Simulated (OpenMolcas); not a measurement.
# CsNa (NaCs) at PBE/def2-TZVP (Cholesky decomposition, core potential)

Aim: the energy change on altering one bond length of CsNa (NaCs) at PBE/def2-TZVP (Cholesky decomposition, core potential), from 2 runs. 

The calculation is run with OpenMolcas 26.06.

**1. The system as given**

CsNa: 2 atoms, total charge 0, spin state singlet. SMILES: `[Na][Cs]`. Geometry: a GFN2-xTB relaxation, a rough one for these elements and not checked as a minimum.

Bond lengths: Na1–Cs2 3.386 Å.

**2. A single-point energy at PBE/def2-TZVP (Cholesky decomposition, core potential)**

The input, job.input:

```
* CsNa Kohn-Sham DFT
>>> EXPORT MOLCAS_PRINT=2

&GATEWAY
  BasLib
  $CurrDir
  Coord
  2
  bohr
  Na     0.00000000     0.00000000     0.00000000
  Cs     0.00000000     0.00000000     6.39921737
  Basis
  def2-TZVP
  Group
  NoSym

&SEWARD
  High

&SCF
  KSDFT
  PBE
  PrOrbitals
  0
```

The basis set def2-TZVP is read from a file made from the Basis Set Exchange's data (not shown).

Started as:

```bash
$ export MOLCAS_MEM=1860
$ pymolcas job.input > job.log
```

The program printed (excerpt; [...] marks lines left out):

```text
--- Start Module: gateway ---
[...]
--- Stop Module: gateway /rc=_RC_ALL_IS_WELL_ ---
--- Start Module: seward ---
[...]
      Basis functions           61
--- Stop Module: seward /rc=_RC_ALL_IS_WELL_ ---
[...]
--- Start Module: scf ---
[...]
       Convergence after  11 Iterations
[...]
::    Total KS-DFT energy                            -182.3276765078
[...]
      Total spin, S                                     0.0000000000
[...]
      Total electronic charge=   20.000000
      Total            charge=   -0.000000
[...]
      Dipole Moment (debye):
      Origin of the operator (angstrom)=    0.0000    0.0000    2.8869
                   X=  3.8201E-15               Y=  1.5441E-15               Z=  3.6544E+00           Total=  3.6544E+00
      Quadrupole Moment (debye*angstrom):
[...]
--- Stop Module: scf /rc=_RC_ALL_IS_WELL_ ---
[...]
```

Wall time 3.3 s (1 thread of Arm Neoverse V1, shared host); peak memory 0.094 GiB.

**3. The distorted shape**

The input, job.inp:

```
* CsNa Kohn-Sham DFT

&GATEWAY
  BASLIB=$CurrDir
  COORD
  2
  bohr
  Na     0.00000000     0.00000000    -9.59882606
  Cs     0.00000000     0.00000000     6.39921737
  BASIS=def2-TZVP
  GROUP=NoSym

&SEWARD
  HIGH

&SCF
  KSDFT=PBE
  PRORBITALS=0
```

The basis set def2-TZVP is read from a file made from the Basis Set Exchange's data (not shown).

Started as:

```bash
$ export MOLCAS_MEM=1860
$ pymolcas job.inp > job.log
```

The program printed (excerpt; [...] marks lines left out):

```text
--- Start Module: gateway ---
[...]
--- Stop Module: gateway /rc=_RC_ALL_IS_WELL_ ---
--- Start Module: seward ---
[...]
      Basis functions           61
--- Stop Module: seward /rc=_RC_ALL_IS_WELL_ ---
[...]
--- Start Module: scf ---
[...]
       Convergence after  38 Iterations
[...]
::    Total KS-DFT energy                            -182.2946782139
[...]
      Total spin, S                                     0.0000000000
[...]
      Total electronic charge=   20.000000
      Total            charge=   -0.000000
[...]
      Dipole Moment (debye):
      Origin of the operator (angstrom)=    0.0000    0.0000    2.1379
                   X= -4.6997E-16               Y= -1.2073E-15               Z= -7.4381E+00           Total=  7.4381E+00
      Quadrupole Moment (debye*angstrom):
[...]
--- Stop Module: scf /rc=_RC_ALL_IS_WELL_ ---
[...]
```

Run time: 6 s. Hardware: 1 thread of Arm Neoverse V1, shared host; peak memory 0.094 GiB.

**4. Summary of results**

At PBE/def2-TZVP (Cholesky decomposition, core potential):

| quantity | value |
| --- | --- |
| first shape: total energy | -182.32768 Eh |
| first shape: dipole moment | 3.65 D |
| first shape: HOMO energy | -2.68 eV |
| first shape: LUMO energy | -1.51 eV |
| first shape: HOMO–LUMO gap | 1.17 eV |
| distorted shape: total energy | -182.29468 Eh |
| distorted shape: dipole moment | 7.44 D |
| distorted shape: HOMO energy | -2.38 eV |
| distorted shape: LUMO energy | -2.31 eV |
| distorted shape: HOMO–LUMO gap | 0.07 eV |
| energy change with the Na1–Cs2 bond stretched from 3.386 to 8.466 Å | 0.898 eV |

One bond (distorted shape) is far stretched, which a spin-restricted single reference describes badly; a broken-symmetry solution may lie lower. With the Na1–Cs2 bond stretched from 3.386 to 8.466 Å the energy rises by 0.90 eV (86.6 kJ/mol). The first shape isn't relaxed at this level, so the change isn't measured from a minimum. A restricted reference can't describe the breaking bond well at this length.
